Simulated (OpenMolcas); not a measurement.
# Er³⁺ with 6 ligands (oxide): CASSCF levels and susceptibility, part 2 of 2

Aim: the ligand-field states of Er³⁺ in this surrounding, its lowest levels with spin-orbit coupling and its magnetic susceptibility.

OpenMolcas 26.06; ANO-RCC-VDZP, DKH2, active space 11 electrons in 7 orbitals (4f), orbitals: highest spin of each parity. Surroundings: 6 ligands (oxide) in trigonal prism coordination (D3h) at 2.11 Å, a polar angle of 46.6° against the regular 49.1°. A charge of +1.5 e stands 2.6 Å behind each ligand. Ligand basis ANO-RCC-VDZP. Earlier steps stand in the parts before.

**5. RASSI: spin-orbit coupling between the states**

a.inp

```
&RASSI
NrOfJobIphs=2 30 35
1 2 3 4 5 6 7 8 9 10 11 12 13 14 15 16 17 18 19 20 21 22 23 24 25 26 27
28 29 30
1 2 3 4 5 6 7 8 9 10 11 12 13 14 15 16 17 18 19 20 21 22 23 24 25 26 27
28 29 30 31 32 33 34 35
IphNames
JOB001
JOB002
EJob
SpinOrbit
DIPRint=1.0
SOCoupling=1000.0
Subsets=2
Property=9
'ANGMOM' 1 'ANGMOM' 2 'ANGMOM' 3 'MLTPL  1' 1 'MLTPL  1' 2 'MLTPL  1' 3
'AMFI' 1 'AMFI' 2 'AMFI' 3
SOProperty=3
'ANGMOM' 1 'ANGMOM' 2 'ANGMOM' 3
```

The run is started by

```sh
OMP_NUM_THREADS=1 MOLCAS_MEM=2457 MOLCAS_PROJECT=a pymolcas a.inp > a.log
```

What it wrote:

```text
SPIN-FREE ENERGIES:
  (Shifted by EMIN (a.u.) =     -13527.5757877427)

 SF State       Relative EMIN(au)   Rel lowest level(eV)    D:o, cm**(-1)

     1             0.0000000000        0.0000000000              0.0000
     2             0.0001391768        0.0037871933             30.5458
     3             0.0001391774        0.0037872091             30.5459
     4             0.0005368932        0.0146096088            117.8344
     5             0.0005368932        0.0146096088            117.8344
     6             0.0009880960        0.0268874627            216.8620
     7             0.0013835910        0.0376494292            303.6631
     8             0.0014983046        0.0407709449            328.8398
     9             0.0015052405        0.0409596817            330.3621
    10             0.0018780656        0.0511047693            412.1878
    11             0.0018780656        0.0511047693            412.1878
    12             0.0022245194        0.0605322565            488.2256
    13             0.0022245194        0.0605322565            488.2256
    31             0.0815810612        2.2199337673          17904.9733
    32             0.0815810612        2.2199337673          17904.9733
    33             0.0816689883        2.2223263855          17924.2711
    34             0.0816689883        2.2223263855          17924.2711
    14             0.0817685849        2.2250365457          17946.1300
    35             0.0818142316        2.2262786560          17956.1483
    36             0.0818250391        2.2265727449          17958.5203
    15             0.0819745062        2.2306399494          17991.3245
    37             0.0819884546        2.2310195047          17994.3858
    38             0.0819884546        2.2310195047          17994.3858
    39             0.0821362678        2.2350417092          18026.8271
    40             0.0821362678        2.2350417092          18026.8271
    41             0.0821947440        2.2366329254          18039.6611
    16             0.0832690213        2.2658655010          18275.4378
    17             0.0834892504        2.2718582404          18323.7725
    18             0.0838002517        2.2803210176          18392.0294
    19             0.0838002535        2.2803210660          18392.0297
    21             0.0839457419        2.2842800071          18423.9608
    20             0.0839457419        2.2842800071          18423.9608
    42             0.1077026647        2.9307388098          23638.0026
    43             0.1077026647        2.9307388098          23638.0026
    44             0.1080872614        2.9412042170          23722.4118
    45             0.1081147469        2.9419521380          23728.4442
    46             0.1088084130        2.9608277533          23880.6863
    47             0.1088084130        2.9608277533          23880.6863
    48             0.1094240161        2.9775791655          24015.7956
    49             0.1094240161        2.9775791655          24015.7956
Eigenvalues of complex Hamiltonian:
   -----------------------------------
  (Shifted by EMIN (a.u.) =     -13527.5757877427)

 SO State       Relative EMIN(au)   Rel lowest level(eV)    D:o, cm**(-1)

     1            -0.0366006521        0.0000000000              0.0000
     2            -0.0366006521        0.0000000000              0.0000
     3            -0.0364305560        0.0046285496             37.3318
     4            -0.0364305560        0.0046285496             37.3318
     5            -0.0361175633        0.0131455152            106.0257
     6            -0.0361175633        0.0131455152            106.0257
     7            -0.0355863328        0.0276010336            222.6173
     8            -0.0355863328        0.0276010336            222.6173
     9            -0.0351306334        0.0400012465            322.6318
    10            -0.0351306334        0.0400012465            322.6318
    11            -0.0350942658        0.0409908575            330.6136
    12            -0.0350942658        0.0409908575            330.6136
    13            -0.0346669513        0.0526186792            424.3983
    14            -0.0346669513        0.0526186792            424.3983
    15            -0.0345529698        0.0557202728            449.4143
    16            -0.0345529698        0.0557202728            449.4143
    17            -0.0062988489        0.8245540704           6650.4771
    18            -0.0062988489        0.8245540704           6650.4771
    19            -0.0061083207        0.8297386058           6692.2932
    20            -0.0061083207        0.8297386058           6692.2932
    21            -0.0057558405        0.8393300809           6769.6536
    22            -0.0057558405        0.8393300809           6769.6536
    23            -0.0052848182        0.8521472496           6873.0311
    24            -0.0052848182        0.8521472496           6873.0311
    25            -0.0048584407        0.8637495742           6966.6101
    26            -0.0048584407        0.8637495742           6966.6101
    27            -0.0048306763        0.8645050825           6972.7037
    28            -0.0048306763        0.8645050825           6972.7037
    29            -0.0045999262        0.8707841125           7023.3475
    30            -0.0045999262        0.8707841125           7023.3475
    31             0.0125736344        1.3381005014          10792.5084
    32             0.0125736344        1.3381005014          10792.5084
    33             0.0127680488        1.3433907872          10835.1774
    34             0.0127680488        1.3433907872          10835.1774
    35             0.0131113193        1.3527316533          10910.5166
    36             0.0131113193        1.3527316533          10910.5166
    37             0.0135169975        1.3637707188          10999.5527
    38             0.0135169975        1.3637707188          10999.5527
    39             0.0137705967        1.3706715067          11055.2113
    40             0.0137705967        1.3706715067          11055.2113
    41             0.0137991595        1.3714487397          11061.4801
Weights of the five most important spin-orbit-free states for each spin-orbit state.

 SO State  Total energy (au)           Spin-free states, spin, and weights
 -------------------------------------------------------------------------------------------------------
    1        -0.036601       1 1.5  0.4204    2 1.5  0.2402    3 1.5  0.2402    5 1.5  0.0377    4 1.5  0.0377
    2        -0.036601       1 1.5  0.4204    2 1.5  0.2402    3 1.5  0.2402    5 1.5  0.0377    4 1.5  0.0377
    3        -0.036431       3 1.5  0.2312    2 1.5  0.2312    1 1.5  0.1838    5 1.5  0.1427    4 1.5  0.1427
    4        -0.036431       3 1.5  0.2312    2 1.5  0.2312    1 1.5  0.1838    5 1.5  0.1427    4 1.5  0.1427
    5        -0.036118       4 1.5  0.2447    5 1.5  0.2447    6 1.5  0.1891    3 1.5  0.1247    2 1.5  0.1247
    6        -0.036118       4 1.5  0.2447    5 1.5  0.2447    6 1.5  0.1891    3 1.5  0.1247    2 1.5  0.1247
    7        -0.035586       7 1.5  0.3001    5 1.5  0.1741    4 1.5  0.1741    6 1.5  0.1503   11 1.5  0.0768
    8        -0.035586       7 1.5  0.3001    5 1.5  0.1741    4 1.5  0.1741    6 1.5  0.1503   11 1.5  0.0768
    9        -0.035131       8 1.5  0.4892    9 1.5  0.4802   64 0.5  0.0110   65 0.5  0.0110    6 1.5  0.0018
   10        -0.035131       8 1.5  0.4892    9 1.5  0.4802   64 0.5  0.0110   65 0.5  0.0110    6 1.5  0.0018
   11        -0.035094       7 1.5  0.2490    6 1.5  0.2280   11 1.5  0.2060   10 1.5  0.2060   12 1.5  0.0374
   12        -0.035094       7 1.5  0.2490    6 1.5  0.2280   11 1.5  0.2060   10 1.5  0.2060   12 1.5  0.0374
```

Time for these steps: 94 s (1 thread of Arm Neoverse V2, shared host).

Spin-free states, with their symmetry labels:

```tsv
state	degeneracy	E (cm-1)	free-ion L (%)
4A1	1	0	I (100)
4E	2	31	I (100)
4E	2	118	I (100)
4A1	1	217	I (100)
4A2	1	304	I (100)
4A2	1	329	I (100)
4A1	1	330	I (100)
4E	2	412	I (100)
4E	2	488	I (100)
2E	2	17905	H (100)
2E	2	17924	H (100)
4A1	1	17946	F (100)
2A2	1	17956	H (100)
2A1	1	17959	H (100)
4A2	1	17991	F (100)
2E	2	17994	H (100)
2E	2	18027	H (100)
2A2	1	18040	H (100)
4A1	1	18275	S (100)
4A2	1	18324	F (100)
4E	2	18392	F (100)
4E	2	18424	F (100)
2E	2	23638	G (100)
2A2	1	23722	G (99)
```

With spin-orbit coupling:

```tsv
E (cm-1)	Degeneracy	Label	2S+1	J	abs mJ (%)	g
0.0	2	E1/2	4	7.50	1/2 (100)	1.19 9.53 9.53
37.3	2	E3/2	4	7.50	3/2 (99)	0.00 0.00 3.51
106.0	2	E1/2	4	7.50	5/2 (94)	4.35 4.35 5.08
222.6	2	E1/2	4	7.50	7/2 (94)	4.34 4.34 7.47
322.6	2	E3/2	4	7.50	15/2 (99)	0.00 0.00 17.71
330.6	2	E3/2	4	7.50	9/2 (99)	0.00 0.00 10.48
424.4	2	E1/2	4	7.50	11/2 (100)	0.34 0.34 13.08
449.4	2	E1/2	4	7.50	13/2 (100)	0.35 0.35 15.47
6650	2	E1/2	4	6.50	1/2 (100)	1.12 7.73 7.73
6692	2	E3/2	4	6.50	3/2 (100)	0.00 0.00 3.35
6770	2	E1/2	4	6.50	5/2 (99)	1.23 1.23 5.47
6873	2	E1/2	4	6.50	7/2 (99)	1.21 1.21 7.66
6967	2	E1/2	4	6.50	13/2 (100)	0.01 0.01 14.35
6973	2	E3/2	4	6.50	9/2 (100)	0.00 0.00 9.92
7023	2	E1/2	4	6.50	11/2 (100)	0.02 0.02 12.08
10793	2	E1/2	4	5.50	1/2 (100)	0.98 5.87 5.87
10835	2	E3/2	4	5.50	3/2 (100)	0.00 0.00 2.94
10911	2	E1/2	4	5.50	5/2 (100)	0.33 0.33 4.86
11000	2	E1/2	4	5.50	7/2 (100)	0.30 0.30 6.78
11055	2	E1/2	4	5.50	11/2 (100)	0.00 0.00 10.76
11061	2	E3/2	4	5.50	9/2 (100)	0.00 0.00 8.70
13448	2	E1/2	4	4.50	1/2 (100)	0.76 3.92 3.92
13504	2	E3/2	4	4.50	3/2 (99)	0.00 0.00 2.17
13609	2	E1/2	4	4.50	5/2 (95)	1.39 1.39 3.40
```

The table of states holds 24 of 42 computed; the rest, higher up, is left out. Labels of spin-orbit levels are those of the rotation subgroup (D3 for D3h). Principal g values are given for doublets only; a zero marks a field direction without first-order Zeeman splitting.

Powder χT (cm³ K/mol): 6.14 at 2 K, 6.77 at 5 K, 7.77 at 10 K, 9.15 at 20 K, 10.42 at 50 K, 10.91 at 100 K, 11.09 at 150 K, 11.18 at 200 K, 11.24 at 250 K, 11.27 at 300 K.

The orbitals of the open shell are 99 to 100 % metal; the Mulliken charge of the metal is +1.07 e.

Stevens parameters of the J = 15/2 multiplet, 449 cm⁻¹ wide (cm⁻¹): B20 = 2.308e+00, B40 = -8.937e-03, B60 = -1.115e-05, B66 = -2.573e-04.

**6. Results**

This closing draws on all 2 parts.

| quantity | value |
| --- | --- |
| method | CASSCF |
| spin-free ground state | 4A1, 1-fold in its orbital part |
| first state of the same spin within the active space | 4E at 30.5 cm⁻¹ |
| lowest level | 2-fold E1/2, g = 1.19, 9.53, 9.53 |
| next level | 37.3 cm⁻¹ |
| χT at 300 K | 11.27 cm³ K/mol |
| effective moment at 300 K | 9.49 μB |

In words: The spin-free ground state (4A1) comes to 100 % from free-ion I terms and keeps the highest spin of the shell. The doublets rest on orbitals optimised for another spin in at least one step, which raises them against the optimised states. Not all states of the active space went into the spin-orbit step. High states of lower spin are left out of the spin-orbit mixing, and CASSCF puts spin-flip levels too high. Bare point charges leave oxide and sulfide ligands too diffuse, so the field comes out too small.
